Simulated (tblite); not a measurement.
**GFN1-xTB run of CH4OSSi (SMILES CS[Si]O)**

What is the energy change on altering one bond length of CH4OSSi at GFN1-xTB? 

The results are computed with tblite 0.8.0.

32 further runs of the same task are left out: 32 set aside as unsound or not needed.

## (1) The molecule

The species is CH4OSSi (8 atoms), meant as a singlet with charge 0. As SMILES, `CS[Si]O`. The shape is that of a PBE0-D4/def2-TZVP optimisation. This is a higher conformer, about 8 kJ/mol above the lowest found by a separate search.

Bond lengths: C1–S2 1.813 Å, S2–Si3 2.160 Å, Si3–O4 1.651 Å, C1–H5 1.091 Å, C1–H6 1.089 Å, C1–H7 1.091 Å, O4–H8 0.961 Å. Angles: C1–S2–Si3 107.1°, S2–Si3–O4 103.8°, S2–C1–H5 111.2°, S2–C1–H6 107.4°, S2–C1–H7 111.2°, Si3–O4–H8 121.8°, H5–C1–H6 108.2°, H5–C1–H7 110.5°, H6–C1–H7 108.2°.

## (2) Energy and forces at GFN1-xTB

The input, script.py:

```python
import json
import numpy as np
from tblite.interface import Calculator
from tblite.interface import symbols_to_numbers

geometry = """
C      0.724400     0.538800    -0.590400
S     -0.196900    -0.844100    -1.315700
Si    -1.496600    -1.621200     0.224800
O     -1.178800    -0.661400     1.529900
H      1.342300     0.206500     0.245200
H      1.381900     0.933200    -1.364100
H      0.052500     1.338200    -0.274000
H     -0.536700     0.052800     1.488400
"""
lines = [l.split() for l in geometry.strip().splitlines()]
symbols = [l[0] for l in lines]
numbers = np.array(symbols_to_numbers(symbols))
positions = np.array([l[1:4] for l in lines], float) / 0.529177210903

calc = Calculator("GFN1-xTB", numbers, positions, charge=0, uhf=0)
calc.set("accuracy", 0.1)
calc.add("spin-polarization", 1.0)
result = calc.singlepoint()

print(f"Total energy: {result.get('energy'):.8f} Eh")
eps = np.atleast_2d(result.get("orbital-energies")) * 27.211386
occ = np.atleast_2d(result.get("orbital-occupations"))
filled = occ.sum(axis=0) if eps.shape[0] == 1 else occ[0]
homo = np.nonzero(filled > 0.5)[0].max()
print("  MO   occupation   energy/eV")
for i in range(max(0, homo - 4), min(eps.shape[1], homo + 5)):
    print(f"{i + 1:4d} {filled[i]:10.4f} {eps[0, i]:12.4f}")
mu = result.get("dipole") * 2.541746
print(f"Dipole moment: {np.linalg.norm(mu):.4f} D, components " + " ".join(f"{c:.4f}" for c in mu))
q = result.get("charges")
g = result.get("gradient")
print("atom     charge      dE/dx        dE/dy        dE/dz   (Eh/bohr)")
for i, s in enumerate(symbols):
    print(f"{s:<2}{i + 1:<3} {q[i]:9.4f} {g[i, 0]:12.7f} {g[i, 1]:12.7f} {g[i, 2]:12.7f}")
print(f"gradient norm {np.linalg.norm(g):.6f} Eh/bohr")
out = {k: np.asarray(result.get(k)).tolist() for k in ("energy", "gradient", "charges", "dipole", "orbital-energies", "orbital-occupations")}
out.update(symbols=symbols, positions=(positions * 0.529177210903).tolist())
json.dump(out, open("results.json", "w"))
```

On the command line:

```console
$ python script.py
```

The program printed:

```text
------------------------------------------------------------
  cycle        total energy    energy error   density error
------------------------------------------------------------
      1     -14.47206805538  -1.4568040E+01   3.8457770E-01
      2     -14.56604883512  -9.3980780E-02   1.9600028E-01
      3     -14.56950427296  -3.4554378E-03   6.6294899E-02
      4     -14.57117193587  -1.6676629E-03   1.7895476E-02
      5     -14.57152768836  -3.5575249E-04   3.6437413E-03
      6     -14.57154113182  -1.3443459E-05   1.6261510E-03
      7     -14.57154865026  -7.5184394E-06   4.6339906E-04
      8     -14.57154838346   2.6679916E-07   3.9947906E-04
      9     -14.57154899516  -6.1170248E-07   8.5402657E-06
     10     -14.57154899534  -1.7510615E-10   4.9927621E-06
     11     -14.57154899544  -1.0090240E-10   3.5409641E-07
------------------------------------------------------------

 total:                                   0.014 sec
Total energy: -14.57154900 Eh
  MO   occupation   energy/eV
   8     1.0000     -13.8803
   9     1.0000     -13.2068
  10     1.0000     -11.8596
  11     1.0000     -10.4936
  12     1.0000      -9.6020
  13     0.0000      -5.9970
  14     0.0000      -5.2050
  15     0.0000      -3.9345
  16     0.0000      -2.9313
Dipole moment: 1.8032 D, components 0.9692 1.3898 0.6169
atom     charge      dE/dx        dE/dy        dE/dz   (Eh/bohr)
C 1     -0.0188   -0.0041918   -0.0045856    0.0005201
S 2     -0.1974    0.0066995    0.0062565   -0.0030040
Si3      0.3425   -0.0013437   -0.0006869    0.0018219
O 4     -0.5281   -0.0068008   -0.0023367    0.0118923
H 5      0.0181    0.0013725   -0.0015540    0.0000305
H 6      0.0242    0.0008059    0.0009925    0.0001605
H 7      0.0181   -0.0014912    0.0009794   -0.0011011
H 8      0.3414    0.0049497    0.0009348   -0.0103202
gradient norm 0.021746 Eh/bohr
```

Run time: 0.29 s. Hardware: 1 thread of Intel Xeon at 2.70GHz, shared host.

## (3) The distorted shape at the same level

The input, run.py:

```python
import json
import numpy as np
from tblite.interface import Calculator

symbols = ["C", "S", "Si", "O", "H", "H", "H", "H"]
numbers = np.array([6, 16, 14, 8, 1, 1, 1, 1])
positions = np.array([  # bohr
    [0.398252, -0.061475, -1.052959],
    [-1.342752, -2.674777, -2.423578],
    [-3.798830, -4.143283, 0.487546],
    [-3.198275, -2.329524, 2.953827],
    [1.565914, -0.689431, 0.526096],
    [1.640747, 0.683833, -2.515040],
    [-0.871455, 1.449172, -0.455050],
    [-1.014216, 0.099778, 2.812668],
])

xtb = Calculator("GFN1-xTB", numbers, positions, charge=0, uhf=0)
xtb.set("accuracy", 0.1)
xtb.add("spin-polarization", 1.0)
sp = xtb.singlepoint()

print(f"Total energy: {sp.get('energy') * 627.5095:.8f} kcal/mol")
eps = np.atleast_2d(sp.get("orbital-energies")) * 27.211386
occ = np.atleast_2d(sp.get("orbital-occupations"))
filled = occ.sum(axis=0) if eps.shape[0] == 1 else occ[0]
homo = np.nonzero(filled > 0.5)[0].max()
print(f"HOMO {eps[0, homo]:.4f} eV")
if homo + 1 < eps.shape[1]:
    print(f"LUMO {eps[0, homo + 1]:.4f} eV, gap {eps[0, homo + 1] - eps[0, homo]:.4f} eV")
mu = sp.get("dipole") * 2.541746
print(f"|mu|: {np.linalg.norm(mu):.4f} D, components " + " ".join(f"{c:.4f}" for c in mu))
q = sp.get("charges")
g = sp.get("gradient")
print("atom     charge      dE/dx        dE/dy        dE/dz   (Eh/bohr)")
for i, s in enumerate(symbols):
    print(f"{s:<2}{i + 1:<3} {q[i]:9.4f} {g[i, 0]:12.7f} {g[i, 1]:12.7f} {g[i, 2]:12.7f}")
print(f"gradient norm {np.linalg.norm(g):.6f} Eh/bohr")
out = {k: np.asarray(sp.get(k)).tolist() for k in ("energy", "gradient", "charges", "dipole", "orbital-energies", "orbital-occupations")}
out.update(symbols=symbols, positions=(positions * 0.529177210903).tolist())
json.dump(out, open("results.json", "w"))
```

On the command line:

```console
$ python run.py
```

The program printed:

```text
------------------------------------------------------------
  cycle        total energy    energy error   density error
------------------------------------------------------------
      1     -14.22782763255  -1.4305090E+01   4.0614442E-01
      2     -14.42553261395  -1.9770498E-01   2.0703362E-01
      3     -14.41708122558   8.4513884E-03   1.2831591E-01
      4     -14.43409809826  -1.7016873E-02   7.2168491E-02
      5     -14.45492265834  -2.0824560E-02   2.9367129E-02
      6     -14.45897156088  -4.0489025E-03   1.2453557E-02
      7     -14.45956426685  -5.9270597E-04   4.0786921E-03
      8     -14.45967842355  -1.1415671E-04   5.9549749E-04
      9     -14.45967874438  -3.2082629E-07   4.6694598E-04
     10     -14.45967962637  -8.8198928E-07   2.5045310E-04
     11     -14.45968001540  -3.8902931E-07   7.2568869E-05
     12     -14.45968003767  -2.2274016E-08   1.4225511E-05
     13     -14.45968003884  -1.1711716E-09   4.7659998E-06
     14     -14.45968003899  -1.4514434E-10   1.0673042E-07
------------------------------------------------------------

 total:                                   0.010 sec
Total energy: -9073.58659143 kcal/mol
HOMO -9.9577 eV
LUMO -8.4441 eV, gap 1.5136 eV
|mu|: 2.1671 D, components 0.6916 -0.1472 -2.0485
atom     charge      dE/dx        dE/dy        dE/dz   (Eh/bohr)
C 1     -0.0069    0.0009505    0.0024279    0.0030647
S 2     -0.1535    0.0034994    0.0038178   -0.0003653
Si3      0.3980   -0.0177530   -0.0374081   -0.0375205
O 4     -0.5033   -0.0225743   -0.0051871    0.0450548
H 5      0.0298   -0.0000619   -0.0009846    0.0008092
H 6      0.0371    0.0016987    0.0017001   -0.0005235
H 7      0.0297   -0.0012519    0.0000791    0.0003559
H 8      0.1690    0.0354925    0.0355550   -0.0108752
gradient norm 0.091561 Eh/bohr
```

Run time: 0.18 s. Hardware: 1 thread of Intel Xeon at 2.70GHz, shared host.

## (4) Summary of results

Level: GFN1-xTB.

| quantity | value |
| --- | --- |
| first shape: total energy | -14.57155 Eh |
| first shape: dipole moment | 1.80 D |
| first shape: HOMO energy | -9.60 eV |
| first shape: LUMO energy | -6.00 eV |
| first shape: HOMO–LUMO gap | 3.60 eV |
| first shape: largest force on an atom | 0.715 eV/Å |
| distorted shape: total energy | -14.45968 Eh |
| distorted shape: dipole moment | 2.17 D |
| distorted shape: HOMO energy | -9.96 eV |
| distorted shape: LUMO energy | -8.44 eV |
| distorted shape: HOMO–LUMO gap | 1.51 eV |
| distorted shape: largest force on an atom | 2.873 eV/Å |
| energy change with the O4–H8 bond stretched from 0.961 to 1.730 Å | 3.044 eV |

What this shows: With the O4–H8 bond stretched from 0.961 to 1.730 Å the energy rises by 3.04 eV (70 kcal/mol). The first shape isn't relaxed at this level, so the change isn't measured from a minimum. The largest force (first shape) is 0.71 eV/Å: the shape isn't a stationary point for this species at this level. Mulliken charges (first shape) run from -0.53 on O4 to +0.34 on Si3. Mulliken charges (distorted shape) run from -0.50 on O4 to +0.40 on Si3.
